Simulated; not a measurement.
# Cm in [Rn] 5f7 6d1 7s1 7d1: an all-electron calculation

Aim: the levels, the sizes of the orbitals and the parts of the energy of neutral curium.

The numbers are computed with a radial shooting solver on a logarithmic mesh, Libxc functionals (scalar-relativistic Kohn-Sham, exchange-only PBE, spin-unpolarised, spherical densities, finite nucleus), except any that are marked as measured or tabulated.

## (1) Starting point

```
element            : curium (Z = 96)
charge             : 0
electrons          : 96
configuration      : [Rn] 5f7 6d1 7s1 7d1
nuclear rms radius : 5.8153 fm
```

Outer shells as boxes (Hund's rule):

Cm
```
[Rn] core
5f [↑ ][↑ ][↑ ][↑ ][↑ ][↑ ][↑ ]
6d [↑ ][  ][  ][  ][  ]
7s [↑ ]
7d [↑ ][  ][  ][  ][  ]
```

In the logs a row gives level, spin channel, occupation and eigenvalue; Etot, Ekin, Encl (electron-nucleus), Eh (Hartree) and Exc are energies, all in hartree; err is the last residual, it the number of iterations.

## (2) Self-consistent calculation

Settings of this run:

```text
Z 96
configuration [Rn] 5f7 6d1 7s1 7d1
relativity scalar-relativistic
functional pbe,
spin unpolarised
nucleus finite rms 5.8153 fm
c 137.035999084
```

On the command line:

```console
> python run_ks.py task.json out
```

This one command runs every case of the session in turn.

The program printed:

```text
1s      1   2.0000       -4729.89907756
2s      1   2.0000        -899.37332066
2p      1   6.0000        -736.06976248
3s      1   2.0000        -230.37890703
3p      1   6.0000        -185.48712170
3d      1  10.0000        -148.95195138
4s      1   2.0000         -60.32526021
4p      1   6.0000         -45.68007073
4d      1  10.0000         -31.78660728
4f      1  14.0000         -17.38431272
5s      1   2.0000         -13.82558447
5p      1   6.0000          -9.19625368
5d      1  10.0000          -4.54912131
5f      1   7.0000          -0.35232267
6s      1   2.0000          -2.15715129
6p      1   6.0000          -1.05859308
6d      1   1.0000          -0.16862070
7s      1   1.0000          -0.25149231
7d      1   1.0000          -0.01645806
Etot -31193.01431356235
Ekin 37331.96462984479
Encl -79534.61078060175
Eh 11513.078616823015
Exc -503.44677962840376
err 1.1998468125703085e-08
it 20
```

It took 0.23 s on 1 thread of Arm Neoverse V2, shared host; peak memory 0.23 GiB.

Residual by iteration: 1.1e+01, 6.2e+00, 1.3e+00, 2.2e-01, 3.2e-02, 8.7e-03, 1.8e-03, 9.7e-04, 1.4e-04, 3.1e-04, 1.8e-05, 3.9e-06, 1.6e-06, 4.0e-07, 1.6e-07, 1.0e-07, 4.6e-08, 2.8e-08, 1.2e-08, 1.2e-08.

## (3) Orbitals and density

Sizes of the orbitals, from the radial functions (bohr):

| level | occupation | energy (eV) | <r> | outermost maximum (interpolated) | 90 % within | nodes |
| --- | --- | --- | --- | --- | --- | --- |
| 1s | 2 | -128707 | 0.01280 | 0.00751 | 0.0238 | 0 |
| 2s | 2 | -24473 | 0.05371 | 0.0452 | 0.0841 | 1 |
| 2p | 6 | -20029 | 0.05065 | 0.0391 | 0.0830 | 0 |
| 3s | 2 | -6268.9 | 0.1387 | 0.128 | 0.204 | 2 |
| 3p | 6 | -5047.4 | 0.1439 | 0.132 | 0.215 | 1 |
| 3d | 10 | -4053.2 | 0.1312 | 0.108 | 0.203 | 0 |
| 4s | 2 | -1641.5 | 0.2989 | 0.285 | 0.427 | 3 |
| 4p | 6 | -1243.0 | 0.3238 | 0.307 | 0.467 | 2 |
| 4d | 10 | -864.96 | 0.3351 | 0.309 | 0.495 | 1 |
| 4f | 14 | -473.05 | 0.3275 | 0.266 | 0.505 | 0 |
| 5s | 2 | -376.21 | 0.6134 | 0.585 | 0.864 | 4 |
| 5p | 6 | -250.24 | 0.6923 | 0.652 | 0.983 | 3 |
| 5d | 10 | -123.79 | 0.8044 | 0.731 | 1.17 | 2 |
| 6s | 2 | -58.699 | 1.346 | 1.23 | 1.91 | 5 |
| 6p | 6 | -28.806 | 1.682 | 1.48 | 2.44 | 4 |
| 5f | 7 | -9.587 | 1.230 | 0.917 | 1.98 | 1 |
| 7s | 1 | -6.843 | 3.645 | 3.15 | 5.31 | 6 |
| 6d | 1 | -4.588 | 2.947 | 2.22 | 4.64 | 3 |
| 7d | 1 | -0.448 | 12.56 | 10.5 | 19.1 | 4 |

The radial density on a logarithmic grid:

| r (bohr) | 4πr²ρ (e/bohr) |
| --- | --- |
| 0.000752 | 19.27 |
| 0.00129 | 37.53 |
| 0.00220 | 67.59 |
| 0.00379 | 107.6 |
| 0.00647 | 137.9 |
| 0.0111 | 133.3 |
| 0.0189 | 126.2 |
| 0.0323 | 180.3 |
| 0.0557 | 166.5 |
| 0.0952 | 175.4 |
| 0.163 | 133.2 |
| 0.278 | 136.1 |
| 0.479 | 52.13 |
| 0.819 | 34.10 |
| 1.40 | 12.87 |
| 2.39 | 2.881 |
| 4.12 | 0.4523 |
| 7.04 | 0.08078 |
| 12.0 | 0.08884 |

Electron localisation function: r (bohr), ELF and a bar.

```
 0.000525  1.00 ##############################
 0.000897  1.00 ##############################
  0.00153  1.00 ##############################
  0.00264  1.00 ##############################
  0.00452  0.99 ##############################
  0.00772  0.94 ############################
   0.0132  0.52 ###############
   0.0227  0.42 #############
   0.0388  0.75 ######################
   0.0664  0.36 ###########
    0.113  0.70 #####################
    0.195  0.32 ##########
    0.334  0.68 #####################
    0.571  0.45 ##############
    0.976  0.44 #############
     1.68  0.54 ################
     2.87  0.15 ####
     4.91  0.07 ##
     8.40  0.01 
     14.5  0.03 #
```

Slater integrals of the outer shells (eV):

| integral | shells | value |
| --- | --- | --- |
| F0 | 7d, 7d | 1.958 |
| F2 | 7d, 7d | 1.027 |
| F4 | 7d, 7d | 0.678 |
| F0 | 7d, 6d | 2.582 |
| F2 | 7d, 6d | 0.384 |
| F4 | 7d, 6d | 0.151 |
| G0 | 7d, 6d | 0.102 |
| G2 | 7d, 6d | 0.119 |
| G4 | 7d, 6d | 0.092 |
| F0 | 7d, 7s | 2.542 |

X-ray form factor f at sin θ/λ (1/Å): 0.05: 93.63, 0.15: 85.80, 0.25: 76.42, 0.4: 64.19, 0.6: 52.41, 1: 37.34, 1.5: 26.09.

## (4) Summary of results

```
                        quantity                value
                    total energy  -31193.0143 hartree
exchange-correlation share of it               1.61 %
                            −T/E               1.1968
          highest occupied level        7d, -0.448 eV
    most extended occupied level  7d, <r> = 12.6 bohr
 radius at density 0.001 e/bohr³            4.71 bohr
    maxima of the radial density                    5
```

**Reading.** The radial density shows 5 maxima for 7 occupied principal shells; where shells overlap, one shows as a shoulder or not at all. −T/E is 1.197: with relativity the kinetic term as defined here no longer equals −E. This is not the tabulated ground configuration, so its levels and sizes aren't those of the ground state, and no measured value stands beside it.
